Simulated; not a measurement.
**LaP: band gap under strain**

How does strain move the band edges of LaP (rocksalt), and do the functionals agree on it? States: +5.2 % equal strain in all directions; +5.8 % strain along z alone; -3.1 % shear in the xy plane.

The runs shown are made with an electronic-structure code. PAW datasets, plane waves. The values are computed, spin-unpolarised, and not measurements.

### 1 The cell

The unstrained cell was relaxed with r2SCAN; in each strained cell the atoms were relaxed again with r2SCAN. Names of k-points are those of the unstrained zone, where strain can split equivalent points. First state: +5.2 % equal strain in all directions.

It is cubic, Fm-3m (No. 225); a = 6.394 Å in the conventional setting, 32.67 Å³ an atom. Around La lie 6 P at 3.20 Å; around P lie 6 La at 3.20 Å.

The structure in full:

```cif
data_structure
_symmetry_space_group_name_H-M 'Fm-3m'
_symmetry_Int_Tables_number 225
_cell_length_a 6.3938
_cell_length_b 6.3938
_cell_length_c 6.3938
_cell_angle_alpha 90.000
_cell_angle_beta 90.000
_cell_angle_gamma 90.000
_cell_volume 261.39
loop_
_atom_site_label
_atom_site_type_symbol
_atom_site_symmetry_multiplicity
_atom_site_Wyckoff_symbol
_atom_site_fract_x
_atom_site_fract_y
_atom_site_fract_z
_atom_site_occupancy
La1 La 4 a 0.00000 0.00000 0.00000 1
P1 P 4 b 0.50000 0.00000 0.00000 1
```

### 2 +5.2 % equal strain in all directions: PBE

Input file input.yaml:

```yaml
crystal:
  lattice:
    - [0.0, 3.1969099436, 3.1969099436]
    - [3.1969099436, 0.0, 3.1969099436]
    - [3.1969099436, 3.1969099436, 0.0]
  atoms:
    - { symbol: La, position: [0.0, 0.0, 0.0] }
    - { symbol: P, position: [0.5, 0.5, 0.5] }
kpoints:
  mp_grid: { grid: [8, 8, 8] }
  band_path:
    path:
      - [0.0, 0.0, 0.0]
      - [0.5, 0.0, 0.5]
      - [0.625, 0.25, 0.625]
      - [0.375, 0.375, 0.75]
      - [0.5, 0.5, 0.5]
      - [0.5, 0.25, 0.75]
    npoints: 1
hamiltonian:
  xc: pbe
scf:
  occupations: { method: fermi_dirac, width: 0.02 }
  n_extra_bands: 4
output:
  forces: true
  stress: true
  eigenvalues: true
```

The program printed:

```text
Warning: RAYON_NUM_THREADS=4 ignored (pool sized by the plan → 4); use --threads N
scf.n_extra_bands = 4 over 8 filled bands (N_el = 16.0): the run solves 12 bands
Engine: dft, aarch64-unknown-linux-gnu
Pseudopotentials: kind: paw
Pseudopotential: La, paw, valence charge 11, recommended cutoff 420 eV (normal), La.paw
Pseudopotential: P, paw, valence charge 5, recommended cutoff 420 eV (normal), P.paw
Functional definition: PBE
  parameter kappa = 0.804
  parameter beta = 0.06672455060314922
  exchange = pbe_x(kappa = kappa, mu = beta*pi^2/3)
  correlation = pbe_c(beta = beta)
Crystal: 2 atoms, lattice volume = 65.346 Å³
Basis set: ecut = 420 eV, 1243 PW (Γ), exchange–correlation on 64×64×64 points (8 copies of the dense FFT grid, shifted against one another)
Bands: 12, of which v1, the nominal top of the filled ones, is band 8 counted from 1 (7 counted from 0)
Symmetry: 48 space group operations
Space group: Fm-3m (ITA 225), of the structure as read, at distance tolerance 4.0e-5 Å
k-points: 29 of 512
Non-local potential: La, projectors of the file, l = 0: 3, l = 1: 2, l = 2: 2, l = 3: 3
Non-local potential: P, projectors of the file, l = 0: 2, l = 1: 2, l = 2: 2
PAW form: soft (Blöchl's): semilocal exchange-correlation on the pseudo side does not see the compensation charge
PAW one-centre angular grid: La, 590 points (default); XC on 64 Gauss nodes
PAW one-centre angular grid: P, 110 points (default); XC on 64 Gauss nodes
Initial density: superposition of atomic densities (neutral atoms: chi_scale 0, normalization atom), corrected by the library's trained network
Initial wavefunctions: pseudopotential atomic-orbital guess
Functional: x = pbe(κ = 0.804, μ = 0.2195149727645171), c = pbe(β = 0.06672455060314922)
SCF iter   1: F=—  HF=-7008.657981 eV  |F-HF|=—  |Δ(HF+E_count)|=         —  Δρ=1.04e-3  dr2=1.55e-3  ethr=1.77e-3  ⟨swp⟩=5.0  Hψ=1868  notcnv=0
preconditioner: auto → none  [insulator: Δε(μ)=0.219 eV  Ē_g=10.569 eV  σ=0.020 eV  W_gap=0.99  n_scr=14 (ndim 8)  ℏωp=17.2 eV  f_vac=0.000  D(μ)=0.00/eV (n_scr^D=0)  ε∞_Penn≈3.6]
SCF iter   2: F=—  HF=-7008.657007 eV  |F-HF|=—  |Δ(HF+E_count)|=   9.74e-4  Δρ=8.11e-4  dr2=8.97e-4  ethr=9.67e-6  ⟨swp⟩=3.1  Hψ=989  notcnv=0
SCF iter   3: F=—  HF=-7008.656800 eV  |F-HF|=—  |Δ(HF+E_count)|=   2.07e-4  Δρ=2.41e-4  dr2=1.78e-5  ethr=5.61e-6  ⟨swp⟩=2.0  Hψ=573  notcnv=0
SCF iter   4: F=—  HF=-7008.656833 eV  |F-HF|=—  |Δ(HF+E_count)|=   3.27e-5  Δρ=6.15e-5  dr2=2.12e-6  ethr=1.12e-7  ⟨swp⟩=2.2  Hψ=581  notcnv=0
iter 5 did not close the SCF: its close was put off for the readings that it lacked (scf_convergence_deferred on its scf_iter line)
SCF iter   5: F=-7008.656836 eV  HF=-7008.656836 eV  |F-HF|=3.86e-8  |Δ(HF+E_count)|=   3.28e-6  Δρ=7.14e-6  dr2=6.43e-8  ethr=1.33e-8  ⟨swp⟩=3.0  Hψ=620  notcnv=0
SCF iter   6: F=-7008.656836 eV  HF=-7008.656836 eV  |F-HF|=7.48e-10  |Δ(HF+E_count)|=   5.48e-9  Δρ=2.37e-6  dr2=4.16e-9  ethr=4.02e-10  ⟨swp⟩=4.3  Hψ=1914  notcnv=0
SCF 1 converged in 6 iterations: F = -7008.656836 eV  dr2 = 4.16e-9
NSCF: frozen V_eff on 6 k-points
SCF converged after 6 iterations
Free energy (F): -7008.656836 eV
Harris-Foulkes:  -7008.656836 eV  (|F-HF|=7.48e-10)
Internal energy: -7008.656819 eV  (E = F + TS)
E sigma→0 (E₀):  -7008.656827 eV
Entropy (-TS):   -0.000018 eV (-0.009 meV/atom)
Fermi energy:    7.222679 eV
--- Per-component energies (eV) ---
  E_band       = -71.796192
  E_kinetic    = 254.718771
  E_local      = -460.084748  (includes V_loc(G=0)·N_el)
  E_nonlocal   = 129.495023
  E_hartree    = 140.311977
  E_xc         = -198.236757
  E_vxc        = -204.789550  (∫ρ·V_xc dr)
  E_paw        = -5986.106688  (= ΣΔE_a)
  E_vpaw       = -71.760103  (= ΣTr[D̂ρ^β])
  E_aug_tail   = 0.000003  (compensation charges beyond the density's cutoff)
  E_ewald      = -888.754399
  E_smearing   = -0.000018  (= −TS)
  E_closure    = 0.000000  (closes the sum)
  Σ components = -7008.656836   (vs F -7008.656836, Δ=0.00e0)
--- Forces (eV/Å), atoms counted from 1 ---
  atom   1  La    -0.00000000     0.00000000     0.00000000
  atom   2  P      0.00000000    -0.00000000    -0.00000000
  max |Σ_I F_I| component: 4.04e-30 eV/Å
--- Stress (GPa, compression-positive) ---
       -8.486541       0.000000      -0.000000
        0.000000      -8.486541       0.000000
        0.000000      -0.000000      -8.486541
  P = ⅓ Tr σ = -8.4865 GPa (-84.865 kbar)
--- Band table (eV; the first three rows and the last of 29) ---
  k-point 0: bands = ["-25.3761", "-8.8913", "-8.8913", "-8.8913", "-1.7323", "7.1212", "7.1212", "7.1212", "8.8380", "8.8380", "8.8380", "9.0827"]
  k-point 1: bands = ["-25.3733", "-8.9418", "-8.8954", "-8.8954", "-1.6055", "6.5261", "6.8019", "6.8019", "8.7392", "8.9490", "8.9490", "9.2387"]
  k-point 2: bands = ["-25.3666", "-9.0593", "-8.9052", "-8.9052", "-1.2890", "5.5184", "6.2592", "6.2592", "8.7633", "9.0966", "9.0966", "9.3367"]
  k-point 28: bands = ["-25.3509", "-9.0644", "-9.0644", "-9.0090", "-1.1492", "5.6503", "6.0543", "6.0543", "8.9226", "8.9226", "9.2790", "9.2790"]
```

Run time: 0.58 s. Hardware: 4 threads of an Arm CPU, shared host; peak memory 0.34 GiB.

PBE gives an indirect gap of 0.20 eV, from Γ to X; the least direct gap is 0.50 eV.

Near the gap, in eV above the top of the last filled band v; c is the band after it:

| point | v−1 | v | c | c+1 |
| --- | --- | --- | --- | --- |
| Γ | 0.00 | 0.00 | 1.72 | 1.72 |
| X | -0.30 | -0.30 | 0.20 | 2.11 |
| U | -1.14 | -0.87 | 1.29 | 2.08 |
| K | -1.14 | -0.87 | 1.29 | 2.08 |
| L | -1.40 | -1.40 | 1.91 | 2.04 |
| W | -1.07 | -1.07 | 1.80 | 1.80 |

### 3 +5.2 % equal strain in all directions: r2SCAN

Changes to input.yaml since step 2:

```diff
@@ -20,5 +20,5 @@
 hamiltonian:
-  xc: pbe
+  xc: r2scan
 scf:
-  occupations: { method: fermi_dirac, width: 0.02 }
+  occupations: { method: fixed }
   n_extra_bands: 4
```

The program printed (excerpt; [...] marks lines left out):

```text
Warning: RAYON_NUM_THREADS=4 ignored (pool sized by the plan → 4); use --threads N
scf.n_extra_bands = 4 over 8 filled bands (N_el = 16.0): the run solves 12 bands
[...]
[... 1 set-up line as earlier in the session ...]
Pseudopotential: La, paw, valence charge 11, recommended cutoff 500 eV (meta_gga), La.paw
Pseudopotential: P, paw, valence charge 5, recommended cutoff 500 eV (meta_gga), P.paw
Functional definition: r2SCAN
[...]
Crystal: 2 atoms, lattice volume = 65.346 Å³
Basis set: ecut = 500 eV, 1639 PW (Γ), exchange–correlation on 144×144×144 points (64 copies of the dense FFT grid, shifted against one another)
Bands: 12, of which v1, the nominal top of the filled ones, is band 8 counted from 1 (7 counted from 0)
[... 2 set-up lines as earlier in the session ...]
k-points: 29 of 512
[...]
SCF iter   1: F=—  HF=-7027.197152 eV  |F-HF|=—  |Δ(HF+E_count)|=         —  Δρ=7.71e-3  dr2=8.20e-2  dr2_τ=5.25e-3  ethr=1.77e-3  ⟨swp⟩=4.0  Hψ=1680  notcnv=0  defer=24
[...]
SCF iter   6: F=-7027.199423 eV  HF=-7027.199423 eV  |F-HF|=1.54e-9  |Δ(HF+E_count)|=   4.19e-7  Δρ=4.14e-6  dr2=8.68e-9  dr2_τ=1.73e-9  ethr=6.25e-10  ⟨swp⟩=11.3  Hψ=2350  notcnv=0
[...]
NSCF: frozen V_eff on 6 k-points
SCF converged after 6 iterations
Free energy (F): -7027.199423 eV
[...]
E sigma→0 (E₀):  -7027.199423 eV
Fermi energy:    7.069268 eV
[...]
--- Forces (eV/Å), atoms counted from 1 ---
  atom   1  La    -0.00000000     0.00000000     0.00000000
  atom   2  P      0.00000000    -0.00000000    -0.00000000
[...]
--- Stress (GPa, compression-positive) ---
       -8.611257      -0.000000      -0.000000
        0.000000      -8.611257      -0.000000
       -0.000000       0.000000      -8.611257
  P = ⅓ Tr σ = -8.6113 GPa (-86.113 kbar)
--- Band table (eV; the first three rows and the last of 29) ---
  k-point 0: bands = ["-26.5252", "-9.6061", "-9.6061", "-9.6061", "-2.1827", "7.0693", "7.0693", "7.0693", "9.0379", "9.0379", "9.0379", "9.4650"]
[...]
```

It took 1.4 s on 4 threads of an Arm CPU, shared host; peak memory 0.53 GiB.

r2SCAN gives an indirect gap of 0.42 eV, from Γ to X; the least direct gap is 0.75 eV.

Stress along x, y, z: -8.61, -8.61, -8.61 GPa (compression positive).

### 4 +5.2 % equal strain in all directions: HSE06

Changes to input.yaml since step 3:

```diff
@@ -9,3 +9,3 @@
 kpoints:
-  mp_grid: { grid: [8, 8, 8] }
+  mp_grid: { grid: [6, 6, 6] }
   band_path:
@@ -20,3 +20,3 @@
 hamiltonian:
-  xc: r2scan
+  xc: hse06
 scf:
```

The program printed (excerpt; [...] marks lines left out):

```text
Warning: output.stress: scf.convergence.dr2_threshold = 1e-7 eV (the SCF's general default) is looser than the 2e-10 eV advised for a printed stress (1e-10 eV for each atom of the cell: 2). What an SCF threshold leaves in a stress goes as its square root, and in the free energy as the [...]
Warning: output.stress: scf.exx.energy_threshold = 1e-6 eV is looser than the 2e-8 eV advised for a stress under a hybrid functional (1e-8 eV for each atom of the cell: 2). Every SCF of the exchange loop can meet its threshold on dr2 while the loop round them stops early: no threshold on [...]
Warning: RAYON_NUM_THREADS=4 ignored (pool sized by the plan → 4); use --threads N
scf.n_extra_bands = 4 over 8 filled bands (N_el = 16.0): the run solves 12 bands
[...]
[... 3 set-up lines as earlier in the session ...]
Functional definition: HSE06
[...]
davidson cushion auto → on  (no smearing: the cushion is to keep the highest requested band from converging to the state above it; pin scf.eigensolver.cushion to override)
[...]
the search or the solves at the SCF's close seem to have found levels that the self-consistency loop had missed (the run counts 6). By its estimate they hold under 1e-12 electrons; where the run keeps them, the occupations were computed again with them
NSCF: frozen V_eff on 6 k-points
hybrid SCF converged: 2 outer / 11 inner (+4 warm-up), last move |dexx| = 8.48e-7 eV, tail = 1.59e-8 eV
Stability not checked: this state was not tested for a lower state beside it, because the functional holds exact exchange (a hybrid, or Hartree-Fock), whose exchange loop this test does not read (fock_operator; see scf.lower_state_search)
Free energy (F): -7013.874653 eV
Frozen-core exchange: fock
[...]
E sigma→0 (E₀):  -7013.874653 eV
Fermi energy:    6.970987 eV
[...]
--- Forces (eV/Å), atoms counted from 1 ---
  atom   1  La    -0.00000000     0.00000000    -0.00000000
  atom   2  P      0.00000000    -0.00000000    -0.00000000
[...]
--- Stress (GPa, compression-positive) ---
       -9.221536       0.000000       0.000000
       -0.000000      -9.221536       0.000000
        0.000000      -0.000000      -9.221536
  P = ⅓ Tr σ = -9.2215 GPa (-92.215 kbar)
--- Band table (eV; the first three rows and the last of 16) ---
  k-point 0: bands = ["-28.2732", "-10.6285", "-10.6285", "-10.6285", "-3.1064", "6.9710", "6.9710", "6.9710", "9.1450", "9.1450", "9.1450", "9.7403"]
[...]
```

Run time: 34 s. Hardware: 4 threads of an Arm CPU, shared host; peak memory 1.7 GiB.

Gap with HSE06: 0.50 eV, valence top at Γ, conduction bottom at X. Least direct gap: 0.96 eV.

### 5 +5.8 % strain along z alone: PBE

Space group I4/mmm (No. 139), tetragonal; a = 4.296 Å, c = 6.428 Å in the conventional setting, 29.65 Å³ an atom. Around La lie 6 P at 3.04–3.21 Å; around P lie 6 La at 3.04–3.21 Å.

Input file input.yaml:

```yaml
crystal:
  lattice:
    - [0.0, 3.0374441269, 3.2139196307]
    - [3.0374441269, 0.0, 3.2139196307]
    - [3.0374441269, 3.0374441269, 0.0]
  atoms:
    - { symbol: La, position: [0.0, 0.0, 0.0] }
    - { symbol: P, position: [0.5, 0.5, 0.5] }
kpoints:
  mp_grid: { grid: [8, 8, 8] }
  band_path:
    path:
      - [0.0, 0.0, 0.0]
      - [0.5, 0.0, 0.5]
      - [0.625, 0.25, 0.625]
      - [0.375, 0.375, 0.75]
      - [0.5, 0.5, 0.5]
      - [0.5, 0.25, 0.75]
    npoints: 1
hamiltonian:
  xc: pbe
scf:
  occupations: { method: fermi_dirac, width: 0.02 }
  n_extra_bands: 4
output:
  forces: true
  stress: true
  eigenvalues: true
```

The program printed (excerpt; [...] marks lines left out):

```text
Warning: RAYON_NUM_THREADS=4 ignored (pool sized by the plan → 4); use --threads N
scf.n_extra_bands = 4 over 8 filled bands (N_el = 16.0): the run solves 12 bands
[...]
[... 4 set-up lines as earlier in the session ...]
[...]
Crystal: 2 atoms, lattice volume = 59.304 Å³
Basis set: ecut = 420 eV, 1147 PW (Γ), exchange–correlation on 60×60×60 points (8 copies of the dense FFT grid, shifted against one another)
Bands: 12, of which v1, the nominal top of the filled ones, is band 8 counted from 1 (7 counted from 0)
Symmetry: 16 space group operations
Space group: I4/mmm (ITA 139), of the structure as read, at distance tolerance 3.9e-5 Å
k-points: 59 of 512
[...]
SCF iter   1: F=—  HF=-7008.870344 eV  |F-HF|=—  |Δ(HF+E_count)|=         —  Δρ=9.48e-4  dr2=1.10e-3  ethr=1.77e-3  ⟨swp⟩=5.2  Hψ=3858  notcnv=0
[...]
SCF iter   6: F=-7008.869448 eV  HF=-7008.869448 eV  |F-HF|=2.07e-10  |Δ(HF+E_count)|=   2.80e-8  Δρ=1.92e-6  dr2=3.04e-9  ethr=3.62e-10  ⟨swp⟩=4.3  Hψ=3621  notcnv=0
[...]
NSCF: frozen V_eff on 6 k-points
SCF converged after 6 iterations
Free energy (F): -7008.869448 eV
[...]
E sigma→0 (E₀):  -7008.869316 eV
Entropy (-TS):   -0.000264 eV (-0.132 meV/atom)
Fermi energy:    8.162851 eV
[...]
--- Forces (eV/Å), atoms counted from 1 ---
  atom   1  La    -0.00000000     0.00000000     0.00000000
  atom   2  P      0.00000000     0.00000000     0.00000000
[...]
--- Stress (GPa, compression-positive) ---
       -2.164312       0.000000       0.000000
        0.000000      -2.164312       0.000000
        0.000000       0.000000      -6.970737
  P = ⅓ Tr σ = -3.7665 GPa (-37.665 kbar)
--- Band table (eV; the first three rows and the last of 59) ---
  k-point 0: bands = ["-23.9797", "-7.5178", "-7.5006", "-7.5006", "-0.9350", "8.0606", "8.1853", "8.1853", "9.5887", "10.0174", "10.0174", "10.3040"]
[...]
```

Run time: 0.74 s. Hardware: 4 threads of an Arm CPU, shared host; peak memory 0.34 GiB.

With PBE the last filled band overlaps the next by 0.03 eV, so there is no gap.

Near the gap, in eV above the top of the last filled band v; c is the band after it:

| point | v−1 | v | c | c+1 |
| --- | --- | --- | --- | --- |
| Γ | 0.00 | 0.00 | 1.40 | 1.83 |
| X | -0.42 | -0.25 | -0.02 | 2.43 |
| U | -1.04 | -0.99 | 1.26 | 2.35 |
| K | -1.39 | -1.00 | 1.30 | 2.44 |
| L | -1.64 | -1.64 | 2.15 | 2.34 |
| W | -1.33 | -1.05 | 1.99 | 2.05 |

### 6 +5.8 % strain along z alone: r2SCAN

Changes to input.yaml since step 5:

```diff
@@ -20,3 +20,3 @@
 hamiltonian:
-  xc: pbe
+  xc: r2scan
 scf:
```

The program printed (excerpt; [...] marks lines left out):

```text
Warning: RAYON_NUM_THREADS=4 ignored (pool sized by the plan → 4); use --threads N
scf.n_extra_bands = 4 over 8 filled bands (N_el = 16.0): the run solves 12 bands
[...]
[... 4 set-up lines as earlier in the session ...]
[...]
Crystal: 2 atoms, lattice volume = 59.304 Å³
Basis set: ecut = 500 eV, 1499 PW (Γ), exchange–correlation on 144×144×128 points (64 copies of the dense FFT grid, shifted against one another)
Bands: 12, of which v1, the nominal top of the filled ones, is band 8 counted from 1 (7 counted from 0)
[... 2 set-up lines as earlier in the session ...]
k-points: 59 of 512
[...]
SCF iter   1: F=—  HF=-7027.387942 eV  |F-HF|=—  |Δ(HF+E_count)|=         —  Δρ=7.76e-3  dr2=6.90e-2  dr2_τ=6.50e-3  ethr=1.77e-3  ⟨swp⟩=5.3  Hψ=3965  notcnv=0
[...]
SCF iter   6: F=-7027.406121 eV  HF=-7027.406121 eV  |F-HF|=2.12e-9  |Δ(HF+E_count)|=   4.10e-7  Δρ=5.25e-6  dr2=1.23e-8  dr2_τ=2.08e-9  ethr=6.25e-10  ⟨swp⟩=7.5  Hψ=4324  notcnv=0
[...]
NSCF: frozen V_eff on 6 k-points
SCF converged after 6 iterations
Free energy (F): -7027.406121 eV
[...]
E sigma→0 (E₀):  -7027.406111 eV
Entropy (-TS):   -0.000019 eV (-0.009 meV/atom)
Fermi energy:    8.232793 eV
[...]
--- Forces (eV/Å), atoms counted from 1 ---
  atom   1  La    -0.00000000     0.00000000    -0.00000000
  atom   2  P      0.00000000     0.00000000     0.00000000
[...]
--- Stress (GPa, compression-positive) ---
       -1.674609       0.000000       0.000000
        0.000000      -1.674609       0.000000
        0.000000       0.000000      -6.931497
  P = ⅓ Tr σ = -3.4269 GPa (-34.269 kbar)
--- Band table (eV; the first three rows and the last of 59) ---
  k-point 0: bands = ["-25.0992", "-8.2082", "-8.1891", "-8.1891", "-1.3841", "8.0041", "8.1413", "8.1413", "9.7905", "10.2279", "10.2279", "10.5193"]
[...]
```

Wall time 2.2 s (4 threads of an Arm CPU, shared host); peak memory 0.54 GiB.

r2SCAN gives an indirect gap of 0.19 eV, from Γ to (-0.50, -0.50, 0.00); the least direct gap is 0.43 eV.

Stress along x, y, z: -1.67, -1.67, -6.93 GPa (compression positive).

### 7 +5.8 % strain along z alone: HSE06

Changes to input.yaml since step 6:

```diff
@@ -9,3 +9,3 @@
 kpoints:
-  mp_grid: { grid: [8, 8, 8] }
+  mp_grid: { grid: [6, 6, 6] }
   band_path:
@@ -20,3 +20,3 @@
 hamiltonian:
-  xc: r2scan
+  xc: hse06
 scf:
```

The program printed (excerpt; [...] marks lines left out):

```text
Warning: output.stress: scf.convergence.dr2_threshold = 1e-7 eV (the SCF's general default) is looser than the 2e-10 eV advised for a printed stress (1e-10 eV for each atom of the cell: 2). What an SCF threshold leaves in a stress goes as its square root, and in the free energy as the [...]
Warning: output.stress: scf.exx.energy_threshold = 1e-6 eV is looser than the 2e-8 eV advised for a stress under a hybrid functional (1e-8 eV for each atom of the cell: 2). Every SCF of the exchange loop can meet its threshold on dr2 while the loop round them stops early: no threshold on [...]
Warning: RAYON_NUM_THREADS=4 ignored (pool sized by the plan → 4); use --threads N
scf.n_extra_bands = 4 over 8 filled bands (N_el = 16.0): the run solves 12 bands
[...]
[... 4 set-up lines as earlier in the session ...]
[...]
Crystal: 2 atoms, lattice volume = 59.304 Å³
Basis set: ecut = 420 eV, 1147 PW (Γ), exchange–correlation on 60×60×60 points (8 copies of the dense FFT grid, shifted against one another)
[...]
hybrid outer 2: dexx = +7.299e-7 eV, tail = 2.32e-8 eV, Δε = 3.90e-3 eV (about 1.38e-4 eV left of the loop's levels)
NSCF: frozen V_eff on 6 k-points
hybrid SCF converged: 2 outer / 11 inner (+9 warm-up), last move |dexx| = 7.30e-7 eV, tail = 2.32e-8 eV
Stability not checked: this state was not tested for a lower state beside it, because the functional holds exact exchange (a hybrid, or Hartree-Fock), whose exchange loop this test does not read (fock_operator; see scf.lower_state_search)
Free energy (F): -7014.107790 eV
Frozen-core exchange: fock
[...]
E sigma→0 (E₀):  -7014.107784 eV
Entropy (-TS):   -0.000011 eV (-0.006 meV/atom)
Fermi energy:    8.156908 eV
[...]
--- Forces (eV/Å), atoms counted from 1 ---
  atom   1  La    -0.00000000     0.00000000     0.00000000
  atom   2  P      0.00000000     0.00000000     0.00000000
[...]
--- Stress (GPa, compression-positive) ---
       -2.460301       0.000000       0.000000
        0.000000      -2.460301       0.000000
        0.000000       0.000000      -7.568747
  P = ⅓ Tr σ = -4.1631 GPa (-41.631 kbar)
--- Band table (eV; the first three rows and the last of 30) ---
  k-point 0: bands = ["-26.8299", "-9.2077", "-9.2046", "-9.2046", "-2.3375", "7.9103", "8.0338", "8.0338", "9.8697", "10.3441", "10.3441", "10.5724"]
[...]
```

Run time: 37 s. Hardware: 4 threads of an Arm CPU, shared host; peak memory 1.8 GiB.

Gap with HSE06: 0.24 eV, valence top at Γ, conduction bottom at (-0.50, -0.50, 0.00). Least direct gap: 0.60 eV.

[end of part 1 of 2]
